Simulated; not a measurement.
**ReP6W: one candidate structure**

Where does ReP6W go from the start given, ZrTiF6 type (Fm-3m, No. 225)?

Program: an electronic-structure code. Level of theory: DFT PBE, scalar-relativistic, plane waves, PAW. These are calculated values, not measurements.

### Step 1. The structure to begin with

Symmetry: Fm-3m, No. 225, cubic system. Conventional cell: a = 8.966 Å, b = 8.966 Å, c = 8.966 Å, α = 90.00°, β = 90.00°, γ = 90.00°. Re (site symmetry m-3m) is surrounded by 6 P at 2.18 Å. Around P (site symmetry 4mm) lie 1 Re at 2.18 Å and 1 W at 2.30 Å. W (site symmetry m-3m) has 6 P at 2.30 Å as nearest neighbours.

As a file:

```cif
data_structure
_symmetry_space_group_name_H-M 'Fm-3m'
_symmetry_Int_Tables_number 225
_cell_length_a 8.9663
_cell_length_b 8.9663
_cell_length_c 8.9663
_cell_angle_alpha 90.000
_cell_angle_beta 90.000
_cell_angle_gamma 90.000
_cell_volume 720.85
loop_
_atom_site_label
_atom_site_type_symbol
_atom_site_symmetry_multiplicity
_atom_site_Wyckoff_symbol
_atom_site_fract_x
_atom_site_fract_y
_atom_site_fract_z
_atom_site_occupancy
Re1 Re 4 a 0.00000 0.00000 0.00000 1
P1 P 24 e 0.50000 0.00000 0.74318 1
W1 W 4 b 0.50000 0.00000 0.00000 1
```

### Step 2. Probe: one point at the start

input.yaml

```yaml
crystal:
  lattice:
    - [0.0, 4.4831745171, 4.4831745171]
    - [4.4831745171, 0.0, 4.4831745171]
    - [4.4831745171, 4.4831745171, 0.0]
  atoms:
    - { symbol: Re, position: [0.0, 0.0, 0.0] }
    - { symbol: P, position: [0.24318, 0.24318, 0.75682] }
    - { symbol: P, position: [0.75682, 0.75682, 0.24318] }
    - { symbol: P, position: [0.75682, 0.24318, 0.24318] }
    - { symbol: P, position: [0.24318, 0.75682, 0.75682] }
    - { symbol: P, position: [0.24318, 0.75682, 0.24318] }
    - { symbol: P, position: [0.75682, 0.24318, 0.75682] }
    - { symbol: W, position: [0.5, 0.5, 0.5] }
basis:
  ecutwfc: 420
kpoints:
  mp_grid: { grid: [4, 4, 4] }
hamiltonian:
  xc: pbe
scf:
  occupations: { method: gaussian, width: 0.1 }
  lower_state_search: "off"
output:
  forces: true
  stress: true
  eigenvalues: true
```

Launch:

```console
dft run input.yaml --threads 1 --pin off --max-ram 2560MiB --backend cpu --events-out ev --progress --plain --runs-dir out
```

What it wrote, cut to the lines that bear on the results:

```text
[...]
SCF converged after 7 iterations
Free energy (F): -25780.513797 eV
[...]
E sigma→0 (E₀):  -25780.496403 eV
Entropy (-TS):   -0.034789 eV (-4.349 meV/atom)
Fermi energy:    7.956771 eV
[...]
--- Forces (eV/Å), atoms counted from 1 ---
  atom   1  Re    -0.00000000    -0.00000000     0.00000000
  atom   2  P     -0.00000000     0.00000000     2.47093683
  atom   3  P      0.00000000     0.00000000    -2.47093683
  atom   4  P      2.47093683    -0.00000000     0.00000000
  atom   5  P     -2.47093683     0.00000000     0.00000000
  atom   6  P      0.00000000     2.47093683    -0.00000000
  atom   7  P     -0.00000000    -2.47093683    -0.00000000
  atom   8  W      0.00000000    -0.00000000    -0.00000000
[...]
--- Stress (GPa, compression-positive) ---
       16.262948      -0.000000       0.000000
        0.000000      16.262948       0.000000
        0.000000      -0.000000      16.262948
  P = ⅓ Tr σ = 16.2629 GPa (162.629 kbar)
--- Band table (eV; the first three rows and the last of 8) ---
[...]
```

It took 3.6 s on 1 thread of Arm Neoverse V2, shared host; peak memory 0.43 GiB.

From the probe: pressure 16.3 GPa, largest force 2.47 eV/Å, gap on this mesh none (metal). With stress or forces this large, a rough relaxation on a coarse mesh goes ahead of the careful one.

### Step 3. Coarse relaxation

Edit input.yaml of step 2 so:

```diff
@@ -27 +27,6 @@
   eigenvalues: true
+relax:
+  adjacent_minimum: "off"
+  f_tol: 0.04
+  max_steps: 70
+  cell: { stress_tol: 0.4 }
```

Launch:

```console
dft run input.yaml --threads 1 --pin off --max-ram 2560MiB --backend cpu --events-out ev --progress --plain --runs-dir out
```

What it wrote:

```text
Warning: RAYON_NUM_THREADS=1 ignored (pool sized by the plan → 1); use --threads N
Engine: dft, aarch64-unknown-linux-gnu
Pseudopotentials: kind: paw
Pseudopotential: Re, paw, valence charge 15, recommended cutoff 420 eV (normal), Re.paw
Pseudopotential: P, paw, valence charge 5, recommended cutoff 420 eV (normal), P.paw
Pseudopotential: W, paw, valence charge 14, recommended cutoff 420 eV (normal), W.paw
Functional definition: PBE
  parameter kappa = 0.804
  parameter beta = 0.06672455060314922
  exchange = pbe_x(kappa = kappa, mu = beta*pi^2/3)
  correlation = pbe_c(beta = beta)
Crystal: 8 atoms, lattice volume = 180.213 Å³
Basis set: ecut = 420 eV, 3527 PW (Γ), exchange–correlation on 90×90×90 points (8 copies of the dense FFT grid, shifted against one another)
Bands: 38, of which v1, the nominal top of the filled ones, is band 30 counted from 1 (29 counted from 0)
Symmetry: 48 space group operations
Space group: Fm-3m (ITA 225), of the structure as read, at distance tolerance 5.6e-5 Å
k-points: 8 of 64
Non-local potential: Re, projectors of the file, l = 0: 3, l = 1: 2, l = 2: 2, l = 3: 1
Non-local potential: P, projectors of the file, l = 0: 2, l = 1: 2, l = 2: 2
Non-local potential: W, projectors of the file, l = 0: 3, l = 1: 2, l = 2: 2, l = 3: 1
PAW form: soft (Blöchl's): semilocal exchange-correlation on the pseudo side does not see the compensation charge
PAW one-centre angular grid: Re, 590 points (default); XC on 64 Gauss nodes
PAW one-centre angular grid: P, 110 points (default); XC on 64 Gauss nodes
PAW one-centre angular grid: W, 590 points (default); XC on 64 Gauss nodes
Initial density: superposition of atomic densities (neutral atoms: chi_scale 0, normalization atom), corrected by the library's trained network
Initial wavefunctions: pseudopotential atomic-orbital guess
Functional: x = pbe(κ = 0.804, μ = 0.2195149727645171), c = pbe(β = 0.06672455060314922)
SCF iter   1: F=—  HF=-25780.526802 eV  |F-HF|=—  |Δ(HF+E_count)|=         —  Δρ=6.87e-3  dr2=1.50e-1  ethr=1.77e-3  ⟨swp⟩=7.9  Hψ=1499  notcnv=0
preconditioner: auto → LDOS  [insulator: Δε(μ)=0.137 eV  Ē_g=7.140 eV  σ=0.100 eV  W_gap=0.62  n_scr=26 (ndim 8)  ℏωp=18.1 eV  f_vac=0.071  D(μ)=6.81/eV (n_scr^D=58)  ε∞_Penn≈7.5  β→1.0]
SCF iter   2: F=—  HF=-25780.516442 eV  |F-HF|=—  |Δ(HF+E_count)|=   1.04e-2  Δρ=3.16e-3  dr2=2.47e-2  ethr=2.55e-4  ⟨swp⟩=2.1  Hψ=623  notcnv=0  defer=11
SCF iter   3: F=—  HF=-25780.513425 eV  |F-HF|=—  |Δ(HF+E_count)|=   3.02e-3  Δρ=5.27e-4  dr2=6.47e-4  ethr=4.18e-5  ⟨swp⟩=2.1  Hψ=476  notcnv=0  defer=11
SCF iter   4: F=—  HF=-25780.513696 eV  |F-HF|=—  |Δ(HF+E_count)|=   2.71e-4  Δρ=1.10e-4  dr2=3.55e-5  ethr=1.10e-6  ⟨swp⟩=2.2  Hψ=454  notcnv=0  defer=11
SCF iter   5: F=—  HF=-25780.513799 eV  |F-HF|=—  |Δ(HF+E_count)|=   1.03e-4  Δρ=5.35e-5  dr2=7.45e-6  ethr=6.01e-8  ⟨swp⟩=2.2  Hψ=491  notcnv=0  defer=11
SCF iter   6: F=—  HF=-25780.513797 eV  |F-HF|=—  |Δ(HF+E_count)|=   1.76e-6  Δρ=1.11e-5  dr2=1.82e-7  ethr=1.26e-8  ⟨swp⟩=3.1  Hψ=515  notcnv=0  defer=10
SCF iter   7: F=-25780.513797 eV  HF=-25780.513797 eV  |F-HF|=1.72e-9  |Δ(HF+E_count)|=   6.60e-8  Δρ=1.50e-6  dr2=5.29e-9  ethr=1.69e-10  ⟨swp⟩=11.1  Hψ=1573  notcnv=0
SCF 1 converged in 7 iterations: F = -25780.513797 eV  dr2 = 5.29e-9
relax step   1: F+E_penalty+E_count = -25780.51379718 eV  Δ(F+E_penalty+E_count) = +0.000e0 eV  max|allowed force component| = 2.471e0 eV/Å  Δτ_max = 0.0000 Å  P = +16.263 GPa  Ω = 180.213 Å³  (7 SCF iters, dr2 threshold 1.00e-7 eV, accepted)
Crystal: 8 atoms, lattice volume = 207.307 Å³
Basis set: ecut = 420 eV, 4015 PW (Γ), exchange–correlation on 90×90×90 points (8 copies of the dense FFT grid, shifted against one another)
Initial density: handed on by an earlier stage of this run
Initial wavefunctions: those handed on with the density
SCF iter   1: F=—  HF=-25782.201411 eV  |F-HF|=—  |Δ(HF+E_count)|=         —  Δρ=1.73e-2  dr2=1.95e0  ethr=3.10e-3  ⟨swp⟩=10.0  Hψ=1428  notcnv=0
preconditioner: auto → LDOS  [insulator: Δε(μ)=0.114 eV  Ē_g=6.432 eV  σ=0.100 eV  W_gap=0.58  n_scr=26 (ndim 8)  ℏωp=16.9 eV  f_vac=0.123  D(μ)=7.34/eV (n_scr^D=58)  ε∞_Penn≈7.9  β→1.0]
SCF iter   2: F=—  HF=-25781.932562 eV  |F-HF|=—  |Δ(HF+E_count)|=   2.69e-1  Δρ=8.59e-3  dr2=2.04e-1  ethr=3.10e-3  ⟨swp⟩=2.9  Hψ=529  notcnv=0  defer=11
SCF iter   3: F=—  HF=-25781.919614 eV  |F-HF|=—  |Δ(HF+E_count)|=   1.29e-2  Δρ=1.19e-3  dr2=3.10e-3  ethr=3.46e-4  ⟨swp⟩=2.1  Hψ=457  notcnv=0  defer=15
SCF iter   4: F=—  HF=-25781.920488 eV  |F-HF|=—  |Δ(HF+E_count)|=   8.74e-4  Δρ=4.81e-4  dr2=6.88e-4  ethr=5.25e-6  ⟨swp⟩=2.6  Hψ=557  notcnv=0  defer=15
SCF iter   5: F=—  HF=-25781.920533 eV  |F-HF|=—  |Δ(HF+E_count)|=   4.52e-5  Δρ=1.08e-4  dr2=4.88e-5  ethr=1.17e-6  ⟨swp⟩=2.0  Hψ=488  notcnv=0  defer=15
SCF iter   6: F=—  HF=-25781.920533 eV  |F-HF|=—  |Δ(HF+E_count)|=   1.09e-7  Δρ=3.66e-5  dr2=5.34e-6  ethr=8.27e-8  ⟨swp⟩=2.6  Hψ=475  notcnv=0  defer=15
SCF iter   7: F=-25781.920533 eV  HF=-25781.920533 eV  |F-HF|=2.18e-8  |Δ(HF+E_count)|=   2.24e-7  Δρ=6.63e-6  dr2=9.54e-8  ethr=1.36e-9  ⟨swp⟩=12.0  Hψ=1538  notcnv=0
SCF 2 converged in 7 iterations: F = -25781.920533 eV  dr2 = 9.54e-8
relax step   2: F+E_penalty+E_count = -25781.92053273 eV  Δ(F+E_penalty+E_count) = -1.407e0 eV  max|allowed force component| = 2.991e-1 eV/Å  Δτ_max = 0.0597 Å  P = -1.231 GPa  Ω = 207.307 Å³  energy of the carried Pulay correction = -6.152e-3 eV  (7 SCF iters, dr2 threshold 8.00e-7 eV, accepted)
Crystal: 8 atoms, lattice volume = 205.248 Å³
iter 1 solved again at ethr=1.71e-5 eV; its pass at ethr=3.10e-3 eV (dr2=1.01e-2 eV) is discarded
SCF iter   1: F=—  HF=-25781.940775 eV  |F-HF|=—  |Δ(HF+E_count)|=         —  Δρ=1.29e-3  dr2=1.03e-2  ethr=1.71e-5  ⟨swp⟩=2.2  Hψ=1421  notcnv=0
preconditioner: auto → LDOS  [insulator: Δε(μ)=0.131 eV  Ē_g=6.484 eV  σ=0.100 eV  W_gap=0.64  n_scr=26 (ndim 8)  ℏωp=17.0 eV  f_vac=0.098  D(μ)=6.95/eV (n_scr^D=58)  ε∞_Penn≈7.9  β→1.0]
SCF iter   2: F=—  HF=-25781.939451 eV  |F-HF|=—  |Δ(HF+E_count)|=   1.32e-3  Δρ=5.05e-4  dr2=1.00e-3  ethr=1.71e-5  ⟨swp⟩=2.2  Hψ=427  notcnv=0
SCF iter   3: F=—  HF=-25781.939391 eV  |F-HF|=—  |Δ(HF+E_count)|=   6.04e-5  Δρ=8.80e-5  dr2=3.16e-5  ethr=1.70e-6  ⟨swp⟩=2.0  Hψ=394  notcnv=0
SCF iter   4: F=—  HF=-25781.939511 eV  |F-HF|=—  |Δ(HF+E_count)|=   1.20e-4  Δρ=2.10e-5  dr2=1.56e-6  ethr=5.35e-8  ⟨swp⟩=2.4  Hψ=471  notcnv=0
SCF iter   5: F=-25781.939511 eV  HF=-25781.939511 eV  |F-HF|=9.90e-9  |Δ(HF+E_count)|=   1.69e-7  Δρ=5.54e-6  dr2=9.56e-8  ethr=1.36e-9  ⟨swp⟩=8.1  Hψ=1393  notcnv=0
SCF 3 converged in 5 iterations: F = -25781.939511 eV  dr2 = 9.56e-8
relax step   3: F+E_penalty+E_count = -25781.93951079 eV  Δ(F+E_penalty+E_count) = -1.898e-2 eV  max|allowed force component| = 6.280e-2 eV/Å  Δτ_max = 0.0074 Å  P = -0.329 GPa  Ω = 205.248 Å³  energy of the carried Pulay correction = -5.715e-3 eV  (5 SCF iters, dr2 threshold 8.00e-7 eV, accepted)
Crystal: 8 atoms, lattice volume = 204.496 Å³
iter 1 solved again at ethr=1.62e-6 eV; its pass at ethr=3.10e-3 eV (dr2=9.54e-4 eV) is discarded
SCF iter   1: F=—  HF=-25781.940810 eV  |F-HF|=—  |Δ(HF+E_count)|=         —  Δρ=4.02e-4  dr2=9.91e-4  ethr=1.62e-6  ⟨swp⟩=2.8  Hψ=1452  notcnv=0
preconditioner: auto → LDOS  [insulator: Δε(μ)=0.137 eV  Ē_g=6.500 eV  σ=0.100 eV  W_gap=0.66  n_scr=26 (ndim 8)  ℏωp=17.0 eV  f_vac=0.098  D(μ)=6.85/eV (n_scr^D=58)  ε∞_Penn≈7.9  β→1.0]
SCF iter   2: F=—  HF=-25781.940662 eV  |F-HF|=—  |Δ(HF+E_count)|=   1.48e-4  Δρ=1.61e-4  dr2=8.98e-5  ethr=1.62e-6  ⟨swp⟩=2.1  Hψ=420  notcnv=0
SCF iter   3: F=—  HF=-25781.940779 eV  |F-HF|=—  |Δ(HF+E_count)|=   1.17e-4  Δρ=2.88e-5  dr2=2.80e-6  ethr=1.52e-7  ⟨swp⟩=2.0  Hψ=409  notcnv=0
SCF iter   4: F=—  HF=-25781.940779 eV  |F-HF|=—  |Δ(HF+E_count)|=   2.10e-7  Δρ=9.51e-6  dr2=2.79e-7  ethr=4.18e-10  ⟨swp⟩=8.1  Hψ=1502  notcnv=0
SCF iter   5: F=-25781.940779 eV  HF=-25781.940779 eV  |F-HF|=8.26e-9  |Δ(HF+E_count)|=   1.15e-8  Δρ=2.22e-6  dr2=2.01e-8  ethr=4.18e-10  ⟨swp⟩=4.8  Hψ=987  notcnv=0
SCF 4 converged in 5 iterations: F = -25781.940779 eV  dr2 = 2.01e-8
relax step   4: F+E_penalty+E_count = -25781.94077945 eV  Δ(F+E_penalty+E_count) = -1.269e-3 eV  max|allowed force component| = 1.406e-3 eV/Å  Δτ_max = 0.0019 Å  P = +0.017 GPa  Ω = 204.496 Å³  energy of the carried Pulay correction = -5.554e-3 eV  (5 SCF iters, dr2 threshold 2.46e-7 eV, accepted)
Initial wavefunctions: pseudopotential atomic-orbital guess (no wavefunctions were taken with the density)
iter 1 solved again at ethr=6.43e-7 eV; its pass at ethr=3.10e-3 eV (dr2=3.79e-4 eV) is discarded
SCF iter   1: F=—  HF=-25781.949323 eV  |F-HF|=—  |Δ(HF+E_count)|=         —  Δρ=2.11e-4  dr2=9.33e-6  ethr=6.43e-7  ⟨swp⟩=3.6  Hψ=2326  notcnv=0
preconditioner: auto → LDOS  [insulator: Δε(μ)=0.137 eV  Ē_g=6.500 eV  σ=0.100 eV  W_gap=0.66  n_scr=26 (ndim 8)  ℏωp=17.0 eV  f_vac=0.099  D(μ)=6.84/eV (n_scr^D=58)  ε∞_Penn≈7.9  β→1.0]
SCF iter   2: F=—  HF=-25781.950001 eV  |F-HF|=—  |Δ(HF+E_count)|=   6.77e-4  Δρ=2.07e-5  dr2=3.25e-7  ethr=1.58e-8  ⟨swp⟩=2.2  Hψ=538  notcnv=0
SCF iter   3: F=—  HF=-25781.949875 eV  |F-HF|=—  |Δ(HF+E_count)|=   1.25e-4  Δρ=5.50e-6  dr2=8.52e-8  ethr=5.51e-10  ⟨swp⟩=2.0  Hψ=542  notcnv=0
SCF iter   4: F=-25781.949875 eV  HF=-25781.949875 eV  |F-HF|=8.91e-10  |Δ(HF+E_count)|=   9.42e-9  Δρ=8.91e-7  dr2=1.82e-9  ethr=8.68e-12  ⟨swp⟩=6.4  Hψ=1723  notcnv=0
SCF 5 converged in 4 iterations: F = -25781.949875 eV  dr2 = 1.82e-9
relax step   5: F+E_penalty+E_count = -25781.94987534 eV  Δ(F+E_penalty+E_count) = -9.096e-3 eV  max|allowed force component| = 8.800e-4 eV/Å  Δτ_max = 0.0000 Å  P = +0.075 GPa  Ω = 204.496 Å³  stress off target by 7.45e-2 GPa  SCF on the basis re-selected at this cell (its energy is not comparable with the rows above)  (4 SCF iters)
basis re-selected at this cell: Δ(F+E_penalty+E_count) = -9.096e-3 eV, ΔP = +0.058 GPa vs the last step (what re-selecting the basis moved, of the pressure what is left beyond the Pulay correction that the steps carried, after the strain that the cell walked since its last selection, with what the two solves' SCF thresholds leave and, on support functions, any second-order correction that the steps lacked; it is no measure of the basis error at this ecutwfc). This SCF's stress stands 7.45e-2 GPa from its target on what of the cell is left free (relax.cell.stress_tol is 4.00e-1 GPa) and its largest allowed force component is 8.80e-4 eV/Å (relax.f_tol is 4.00e-2 eV/Å): within both
SCF converged after 4 iterations
Free energy (F): -25781.949875 eV
Harris-Foulkes:  -25781.949875 eV  (|F-HF|=8.91e-10)
Internal energy: -25781.915681 eV  (E = F + TS)
E sigma→0 (E₀):  -25781.932778 eV
Entropy (-TS):   -0.034194 eV (-4.274 meV/atom)
Fermi energy:    6.336213 eV
--- Per-component energies (eV) ---
  E_band       = -660.426315
  E_kinetic    = 1400.567331
  E_local      = -4647.899324  (includes V_loc(G=0)·N_el)
  E_nonlocal   = 252.140304
  E_hartree    = 1771.605442
  E_xc         = -1030.506371
  E_vxc        = -894.797569  (∫ρ·V_xc dr)
  E_paw        = -20637.500164  (= ΣΔE_a)
  E_vpaw       = -313.645052  (= ΣTr[D̂ρ^β])
  E_aug_tail   = -0.000116  (compensation charges beyond the density's cutoff)
  E_ewald      = -2890.322783
  E_smearing   = -0.034194  (= −TS)
  E_closure    = -0.000000  (closes the sum)
  Σ components = -25781.949875   (vs F -25781.949875, Δ=0.00e0)
--- Forces (eV/Å), atoms counted from 1 ---
  atom   1  Re    -0.00000000     0.00000000     0.00000000
  atom   2  P      0.00000000     0.00000000     0.00088000
  atom   3  P      0.00000000    -0.00000000    -0.00088000
  atom   4  P      0.00088000    -0.00000000     0.00000000
  atom   5  P     -0.00088000     0.00000000    -0.00000000
  atom   6  P      0.00000000     0.00088000     0.00000000
  atom   7  P     -0.00000000    -0.00088000    -0.00000000
  atom   8  W      0.00000000    -0.00000000    -0.00000000
  max |Σ_I F_I| component: 1.17e-17 eV/Å
--- Stress (GPa, compression-positive) ---
        0.074516       0.000000       0.000000
        0.000000       0.074516      -0.000000
        0.000000       0.000000       0.074516
  P = ⅓ Tr σ = 0.0745 GPa (0.745 kbar)
--- Band table (eV; the first three rows and the last of 8) ---
  k-point 0: bands = ["-74.6317", "-68.2075", "-36.5859", "-36.5859", "-36.5859", "-32.5475", "-32.5475", "-32.5475", "-6.2552", "-3.9382", "-3.9382", "-3.5538", "-3.5538", "-3.5538", "-0.8758", "1.0226", "1.0226", "1.2013", "1.2013", "1.2013", "2.5690", "2.5690", "2.5690", "4.1046", "4.1046", "4.1046", "6.0246", "6.0246", "6.0246", "7.1457", "7.1457", "7.1457", "7.3205", "7.3205", "8.0616", "8.0616", "8.0616", "8.1827"]
  k-point 1: bands = ["-74.6317", "-68.2075", "-36.5859", "-36.5858", "-36.5858", "-32.5475", "-32.5475", "-32.5475", "-6.0119", "-4.2680", "-3.9026", "-3.9026", "-3.6343", "-3.6343", "-0.0132", "1.2612", "1.2612", "1.4832", "1.5096", "1.5096", "2.0643", "2.3739", "2.3739", "3.5555", "3.5555", "3.8842", "6.2154", "6.2154", "6.2406", "6.4955", "6.4955", "6.7472", "7.4303", "7.4303", "7.6333", "7.8075", "7.9392", "7.9392"]
  k-point 2: bands = ["-74.6317", "-68.2075", "-36.5859", "-36.5858", "-36.5858", "-32.5475", "-32.5475", "-32.5475", "-5.3919", "-5.2134", "-3.8096", "-3.8096", "-3.7704", "-3.7704", "1.0968", "1.1941", "1.6472", "1.6472", "1.9648", "1.9648", "2.2204", "2.2204", "2.4130", "2.6975", "2.6975", "2.8468", "6.4198", "6.4198", "6.4869", "6.4869", "6.7204", "6.8173", "6.8703", "6.9406", "6.9406", "7.3714", "7.5769", "7.5769"]
  k-point 7: bands = ["-74.6317", "-68.2075", "-36.5859", "-36.5859", "-36.5858", "-32.5475", "-32.5475", "-32.5475", "-5.3676", "-5.1923", "-3.8256", "-3.8002", "-3.7684", "-3.7684", "0.3876", "0.5798", "1.6413", "1.6413", "1.6884", "1.9297", "2.3268", "2.9157", "2.9273", "2.9273", "4.1018", "4.1018", "4.9182", "4.9182", "5.4804", "5.5560", "6.5225", "6.5225", "7.5543", "7.5543", "8.0068", "8.1503", "8.2206", "8.3390"]
--- Relaxed structure (4 steps of the walk, 4 accepted, 1 SCFs on fresh bases) ---
  F+E_penalty+E_count = -25781.94987534 eV   max|allowed force component| = 8.800e-4 eV/Å   (the final SCF, on the basis selected at the relaxed cell)
  cell:  # Å, volume = 204.4958 Å³
    - [-6.974290470025838e-34, 4.676110990669056, 4.676110990669056]
    - [4.676110990669056, -9.171669659212062e-34, 4.676110990669056]
    - [4.676110990669056, 4.676110990669056, -6.464753266736281e-34]
  atoms:
    - { symbol: Re, position: [-7.799277036682343e-19, 5.320437048279425e-19, -1.2091902382454394e-20] }
    - { symbol: P, position: [0.24880144277854577, 0.24880144277854577, 0.7511985572214542] }
    - { symbol: P, position: [0.7511985572214546, 0.7511985572214546, 0.24880144277854543] }
    - { symbol: P, position: [0.7511985572214542, 0.24880144277854577, 0.24880144277854577] }
    - { symbol: P, position: [0.24880144277854543, 0.7511985572214546, 0.7511985572214546] }
    - { symbol: P, position: [0.24880144277854577, 0.7511985572214542, 0.24880144277854577] }
    - { symbol: P, position: [0.7511985572214546, 0.24880144277854543, 0.7511985572214546] }
    - { symbol: W, position: [0.5, 0.5, 0.5] }
```

Run time: 18 s. Hardware: 1 thread of Arm Neoverse V2, shared host; peak memory 0.46 GiB.

The steps of the relaxation:

| step | E - E(step 1) (eV/cell) | largest force component (eV/Å) | pressure (GPa) | volume (Å³) |
| --- | --- | --- | --- | --- |
| 1 | 0.0000 | 2.4709 | 16.26 | 180.21 |
| 2 | -1.4067 | 0.2991 | -1.23 | 207.31 |
| 3 | -1.4257 | 0.0628 | -0.33 | 205.25 |
| 4 | -1.4270 | 0.0014 | 0.02 | 204.50 |
| 5 | -1.4361 | 0.0009 | 0.07 | 204.50 |

Step 1 is the start. Step 5 repeats the geometry before it on a plane-wave basis chosen anew for that cell, so its energy need not be comparable with the rows above.

Lengths and angles in the start's conventional setting:

|  | before | after | change |
| --- | --- | --- | --- |
| a (Å) | 8.966 | 9.352 | +4.3 % |
| b (Å) | 8.966 | 9.352 | +4.3 % |
| c (Å) | 8.966 | 9.352 | +4.3 % |
| volume (Å³/atom) | 22.53 | 25.56 | +13.5 % |
| shortest distance (Å) | 2.180 | 2.327 | +6.7 % |
| space group (0.01 Å) | Fm-3m | Fm-3m | same |

Forces and stress were held to the start's 48 operations: a distortion of lower symmetry was not tested.

(Part 1 of 2 ends here.)
